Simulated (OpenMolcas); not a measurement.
# Pm²⁺ among point charges: CASSCF levels and susceptibility

How does a field of 7 point charges split the states of Pm²⁺, and what χT follows?

Method: state-averaged CASSCF, spin-orbit coupling by RASSI with atomic mean-field integrals. Code: OpenMolcas 26.06.

### 1 Starting point

| Quantity | Value |
| --- | --- |
| Species | Pm²⁺ (promethium, Z = 61, 59 electrons) |
| Basis | ANO-RCC-VDZP [7s6p4d2f1g], 68 functions |
| Scalar Hamiltonian | DKH2, point nucleus |
| Inactive shells | 1s 2s 2p 3s 3p 3d 4s 4p 4d 5s 5p |
| Active space | 5 electrons in 7 orbitals (4f) |
| Some configurations of this space | 4f⁵ |
| Orbitals | optimised for the highest spin of each parity, averaged over all roots |

The outer shells:

4f5
```
4f [↑ ][↑ ][↑ ][↑ ][↑ ][  ][  ]
```

The ion sits among 7 point charges of -1 e arranged as a pentagonal bipyramid (D5h), 2.37 Å from the ion, with the axial distance 2.323 Å.

The work runs as a chain of OpenMolcas steps in one folder; each step below is one input file. Labels, J, g values, rates, χT and fits are worked out afterwards by a script from the matrices that RASSI stores.

### 2 GATEWAY and SEWARD: basis and integrals

File a.inp:

```
&GATEWAY
Coord
1

Pm 0.0 0.0 0.0
Basis=ANO-RCC-VDZP
Group=NoSym
NoMove
AngMom=0.0 0.0 0.0
AMFI
XField
7 Angstrom 0
2.370000 0.000000 0.000000 -1.000000
0.732370 2.254004 0.000000 -1.000000
-1.917370 1.393051 0.000000 -1.000000
-1.917370 -1.393051 0.000000 -1.000000
0.732370 -2.254004 0.000000 -1.000000
0.000000 0.000000 2.322600 -1.000000
0.000000 0.000000 -2.322600 -1.000000
&SEWARD
```

On the command line:

```bash
$ OMP_NUM_THREADS=1 MOLCAS_MEM=2252 MOLCAS_PROJECT=a pymolcas a.inp > a.log
```

What it wrote:

```text
Basis set label: PM.ANO-RCC...7S6P4D2F1G.

      Electronic valence basis set:
      ------------------
      Associated Effective Charge  61.000000 au
      Associated Actual Charge     61.000000 au
      Nuclear Model: Point charge

      Shell  nPrim  nBasis  Cartesian Spherical Contaminant
         s      25       7        X
         p      22       6        X
         d      15       4                 X
         f      11       2                 X
         g       4       1                 X
                  Relativistic Douglas-Kroll-Hess integrals:
                    - DKH order of Hamiltonian: 2
                    - DKH order of Properties : 0
                  Atomic mean-field integrals
```

### 3 CASSCF: sextets, 21 roots

File a.inp:

```
&RASSCF
FileOrb=start.orb
Symmetry=1
Spin=6
nActEl=5 0 0
Inactive=27
Ras2=7
CIRoot=21 21 1
SDav=21
CIMx=300
Iter=120 100
PrWF=0.3
OrbListing=Nothing
MaxOrb=0
>>> COPY $Project.JobIph JOB001
```

start.orb holds the contracted functions of the basis, ordered by shell, or the orbitals of the step before.

What it wrote, shortened:

```text
[...]
      Number of active orbitals                  7
[...]
      Spin quantum number                      2.5
[...]
      Active orbitals                            7
[...]
      Number of CSFs                            21
      Number of root(s) required                21
[...]
      Convergence after 14 iterations
[...]
      Natural orbitals and occupation numbers for root  1
      sym 1:   0.500000   0.500000   1.000000   1.000000   0.500000   1.000000   0.500000
      Natural orbitals and occupation numbers for root  2
      sym 1:   0.500000   0.500000   1.000000   1.000000   0.500000   1.000000   0.500000
      Natural orbitals and occupation numbers for root  3
      sym 1:   0.270214   1.000000   0.864893   0.270214   0.864893   0.864893   0.864893
::    RASSCF root number  1 Total energy: -10014.77860589
::    RASSCF root number  2 Total energy: -10014.77860589
::    RASSCF root number  3 Total energy: -10014.77832902
[...]
::    RASSCF root number 18 Total energy: -10014.74942826
::    RASSCF root number 19 Total energy: -10014.65106000
::    RASSCF root number 20 Total energy: -10014.64926283
::    RASSCF root number 21 Total energy: -10014.64926282
```

### 4 Reference wave functions, quartets, 162 roots

File a.inp:

```
&RASSCF
FileOrb=start.orb
Symmetry=1
Spin=4
nActEl=5 0 0
Inactive=27
Ras2=7
CIRoot=162 162 1
SDav=224
CIMx=300
Iter=120 100
PrWF=0.3
OrbListing=Nothing
MaxOrb=0
CIOnly
>>> COPY $Project.JobIph JOB002
```

What it wrote, shortened:

```text
[...]
      Number of active orbitals                  7
[...]
      Spin quantum number                      1.5
[...]
      Active orbitals                            7
[...]
      Number of CSFs                           224
      Number of root(s) required               162
[...]
      Natural orbitals and occupation numbers for root  1
      sym 1:   0.611190   0.583008   0.913707   0.611190   0.684206   0.913707   0.682991
      Natural orbitals and occupation numbers for root  2
      sym 1:   0.611190   0.583008   0.913707   0.611190   0.682991   0.913707   0.684206
      Natural orbitals and occupation numbers for root  3
      sym 1:   0.575606   0.575606   0.881894   0.685644   0.685644   0.881894   0.713713
::    RASSCF root number  1 Total energy: -10014.68816498
::    RASSCF root number  2 Total energy: -10014.68816498
::    RASSCF root number  3 Total energy: -10014.68813508
[...]
::    RASSCF root number 27 Total energy: -10014.68575391
::    RASSCF root number 28 Total energy: -10014.68575391
::    RASSCF root number 29 Total energy: -10014.68567347
::    RASSCF root number 30 Total energy: -10014.68567347
```

CIOnly: the orbitals of an earlier block are kept, and only the CI is solved.

### 5 CASSCF: doublets, 162 roots

File a.inp:

```
&RASSCF
FileOrb=start.orb
Symmetry=1
Spin=2
nActEl=5 0 0
Inactive=27
Ras2=7
CIRoot=162 162 1
SDav=490
CIMx=300
Iter=120 100
PrWF=0.3
OrbListing=Nothing
MaxOrb=0
CIOnly
>>> COPY $Project.JobIph JOB003
```

What it wrote, shortened:

```text
[...]
      Number of active orbitals                  7
[...]
      Spin quantum number                      0.5
[...]
      Active orbitals                            7
[...]
      Number of CSFs                           490
      Number of root(s) required               162
[...]
      Natural orbitals and occupation numbers for root  1
      sym 1:   0.411155   0.819160   0.844273   0.630851   0.819442   0.844268   0.630851
      Natural orbitals and occupation numbers for root  2
      sym 1:   0.411155   0.819442   0.844273   0.630851   0.819160   0.844268   0.630851
      Natural orbitals and occupation numbers for root  3
      sym 1:   0.622899   0.622899   0.915489   0.658498   0.632363   0.915489   0.632363
::    RASSCF root number  1 Total energy: -10014.64271221
::    RASSCF root number  2 Total energy: -10014.64271221
::    RASSCF root number  3 Total energy: -10014.64266211
[...]
::    RASSCF root number 27 Total energy: -10014.63524907
::    RASSCF root number 28 Total energy: -10014.63474042
::    RASSCF root number 29 Total energy: -10014.63474042
::    RASSCF root number 30 Total energy: -10014.63468972
```

CIOnly: the orbitals of an earlier block are kept, and only the CI is solved.

### 6 State interaction with spin-orbit coupling

File a.inp:

```
&RASSI
NrOfJobIphs=3 21 108 40
1 2 3 4 5 6 7 8 9 10 11 12 13 14 15 16 17 18 19 20 21
1 2 3 4 5 6 7 8 9 10 11 12 13 14 15 16 17 18 19 20 21 22 23 24 25 26 27
28 29 30 31 32 33 34 35 36 37 38 39 40 41 42 43 44 45 46 47 48 49 50 51
52 53 54 55 56 57 58 59 60 61 62 63 64 65 66 67 68 69 70 71 72 73 74 75
76 77 78 79 80 81 82 83 84 85 86 87 88 89 90 91 92 93 94 95 96 97 98 99
100 101 102 103 104 105 106 107 108
1 2 3 4 5 6 7 8 9 10 11 12 13 14 15 16 17 18 19 20 21 22 23 24 25 26 27
28 29 30 31 32 33 34 35 36 37 38 39 40
IphNames
JOB001
JOB002
JOB003
EJob
SpinOrbit
DIPRint=1.0
SOCoupling=1000.0
Subsets=2
Property=9
'ANGMOM' 1 'ANGMOM' 2 'ANGMOM' 3 'MLTPL  1' 1 'MLTPL  1' 2 'MLTPL  1' 3
'AMFI' 1 'AMFI' 2 'AMFI' 3
SOProperty=3
'ANGMOM' 1 'ANGMOM' 2 'ANGMOM' 3
```

What it wrote, shortened:

```text
SPIN-FREE ENERGIES:
  (Shifted by EMIN (a.u.) =     -10014.7786058861)
 SF State       Relative EMIN(au)   Rel lowest level(eV)    D:o, cm**(-1)      L_eff
     1             0.0000000000        0.0000000000              0.0000         5.0
     2             0.0000000000        0.0000000000              0.0000         5.0
     3             0.0002768656        0.0075338954             60.7650         5.0
     4             0.0002768656        0.0075338954             60.7650         5.0
     5             0.0007847986        0.0213554577            172.2434         5.0
     6             0.0007906770        0.0215154177            173.5335         5.0
     7             0.0013847047        0.0376797338            303.9075         5.0
     8             0.0013847047        0.0376797338            303.9075         5.0
     9             0.0023439340        0.0637816941            514.4341         5.0
    10             0.0023439352        0.0637817251            514.4343         5.0
[...]
Eigenvalues of complex Hamiltonian:
   -----------------------------------
  (Shifted by EMIN (a.u.) =     -10014.7786058861)
 SO State       Relative EMIN(au)   Rel lowest level(eV)    D:o, cm**(-1)     J-value
     1            -0.0153408813        0.0000000000              0.0000         1.2
     2            -0.0153408813        0.0000000000              0.0000         1.2
     3            -0.0151605064        0.0049082501             39.5877         2.1
     4            -0.0151605064        0.0049082501             39.5877         2.1
     5            -0.0140904875        0.0340249490            274.4297         2.5
     6            -0.0140904875        0.0340249490            274.4297         2.5
     7            -0.0116454034        0.1005590763            811.0636         1.4
     8            -0.0116454034        0.1005590763            811.0636         1.4
     9            -0.0110569879        0.1165706784            940.2059         2.6
    10            -0.0110569879        0.1165706784            940.2059         2.6
    11            -0.0106737033        0.1270003819           1024.3272         3.5
[...]
```

Time for these steps: 91 s (1 thread, shared host).

States without spin-orbit coupling:

| state | degeneracy | E (cm-1) | free-ion L (%) |
| --- | --- | --- | --- |
| sextet | 2 | 0 | H (100) |
| sextet | 2 | 61 | H (100) |
| sextet | 1 | 172 | H (100) |
| sextet | 1 | 174 | H (100) |
| sextet | 2 | 304 | H (100) |
| sextet | 2 | 514 | H (100) |
| sextet | 1 | 593 | H (100) |
| sextet | 2 | 6190 | F (100) |
| sextet | 1 | 6192 | F (100) |
| sextet | 2 | 6226 | F (100) |
| sextet | 2 | 6404 | F (100) |
| quartet | 2 | 19849 | I (97) |
| quartet | 1 | 19856 | I (98) |
| quartet | 1 | 19857 | I (98) |
| quartet | 2 | 19911 | I (82) |
| quartet | 2 | 20028 | I (63) |
| quartet | 2 | 20136 | I (97) |
| quartet | 2 | 20190 | I (57) |
| quartet | 2 | 20195 | M (96) |
| quartet | 1 | 20227 | M (98) |
| quartet | 1 | 20230 | M (98) |
| quartet | 2 | 20254 | M (99) |
| quartet | 2 | 20302 | M (98) |
| quartet | 2 | 20313 | F (58) |

With spin-orbit coupling:

```csv
E (cm-1),Degeneracy,2S+1,J,abs mJ (%),g
0.0,2,6,2.50,5/2 (100),0.00 0.00 1.47
39.6,2,6,2.54,3/2 (100),0.00 0.00 0.04
274.4,2,6,2.54,1/2 (100),0.65 1.18 1.18
811.1,2,6,3.50,7/2 (100),0.00 0.00 5.81
940.2,2,6,3.52,5/2 (100),0.00 0.00 3.43
1024,2,6,3.48,1/2 (100),1.34 3.78 3.78
1040,2,6,3.50,3/2 (100),0.00 0.00 2.43
1798,2,6,4.50,9/2 (100),0.00 0.00 9.72
1919,2,6,4.51,7/2 (100),0.00 0.00 7.07
2006,2,6,4.50,5/2 (100),0.00 0.00 5.24
2012,2,6,4.49,1/2 (100),1.19 5.63 5.63
2026,2,6,4.49,3/2 (100),0.00 0.00 3.43
2926,2,6,5.50,11/2 (100),0.03 0.03 13.36
2998,2,6,5.50,9/2 (100),0.03 0.03 10.57
3081,2,6,5.50,7/2 (100),0.00 0.00 8.28
3135,2,6,5.50,5/2 (100),0.00 0.00 6.10
3163,2,6,5.49,3/2 (100),0.00 0.00 3.79
3175,2,6,5.49,1/2 (100),1.29 7.40 7.40
4160,2,6,6.49,11/2 (100),0.03 0.03 13.95
4171,2,6,6.50,13/2 (100),0.00 0.00 16.76
4218,2,6,6.50,9/2 (100),0.03 0.03 11.44
4293,2,6,6.49,7/2 (100),0.00 0.00 9.07
4371,2,6,6.49,5/2 (100),0.00 0.00 6.66
4432,2,6,6.49,3/2 (100),0.00 0.00 4.09
```

The table of states holds 24 of 100 computed; the rest, higher up, is left out. Principal g values are given for doublets only; a zero marks a field direction without first-order Zeeman splitting.

Powder χT (cm³ K/mol): 0.07 at 2 K, 0.07 at 5 K, 0.08 at 10 K, 0.09 at 20 K, 0.11 at 50 K, 0.16 at 100 K, 0.22 at 150 K, 0.27 at 200 K, 0.33 at 250 K, 0.39 at 300 K.

Stevens parameters of the J = 5/2 multiplet, 274 cm⁻¹ wide (cm⁻¹): B20 = -1.354e+01, B40 = 5.120e-01.

Orbitals of the lowest block (energies include the constant potential of the surroundings):

| shell | space | energy (hartree) | mean occupation | ⟨r²⟩ (bohr²) |
| --- | --- | --- | --- | --- |
| 1s | inactive | -1665.6882 | 2.000 | 0.000698 |
| 2s | inactive | -274.2074 | 2.000 | 0.0115 |
| 2p | inactive | -244.9965 | 6.000 | 0.00920 |
| 3s | inactive | -60.6957 | 2.000 | 0.0769 |
| 3p | inactive | -51.2688 | 6.000 | 0.0769 |
| 3d | inactive | -38.1294 | 10.000 | 0.0653 |
| 4s | inactive | -11.9513 | 2.000 | 0.397 |
| 4p | inactive | -8.7492 | 6.000 | 0.448 |
| 4d | inactive | -4.0637 | 10.000 | 0.554 |
| 4f | RAS2 |  | 5.000 | 1.20 |
| 5s | inactive | -0.7957 | 2.000 | 2.43 |
| 5p | inactive | 0.0653 | 6.000 | 3.29 |

### 7 Results

| quantity | value |
| --- | --- |
| method | CASSCF |
| spin-free ground state | sextet, 2-fold in its orbital part |
| first state of the same spin within the active space | sextet at 60.8 cm⁻¹ |
| lowest level | 2-fold, g = 0.00, 0.00, 1.47 |
| next level | 39.6 cm⁻¹ |
| χT at 300 K | 0.39 cm³ K/mol |
| effective moment at 300 K | 1.76 μB |

The spin-free ground state (sextet) comes to 100 % from free-ion H terms and keeps the highest spin of the shell. The quartets, doublets rest on orbitals optimised for another spin in at least one step, which raises them against the optimised states. Not all states of the active space went into the spin-orbit step. High states of lower spin are left out of the spin-orbit mixing, and CASSCF puts spin-flip levels too high. This is an electrostatic model: the charges have no orbitals.

The OpenMolcas run behind this needed 91 s on one thread (processor not recorded).
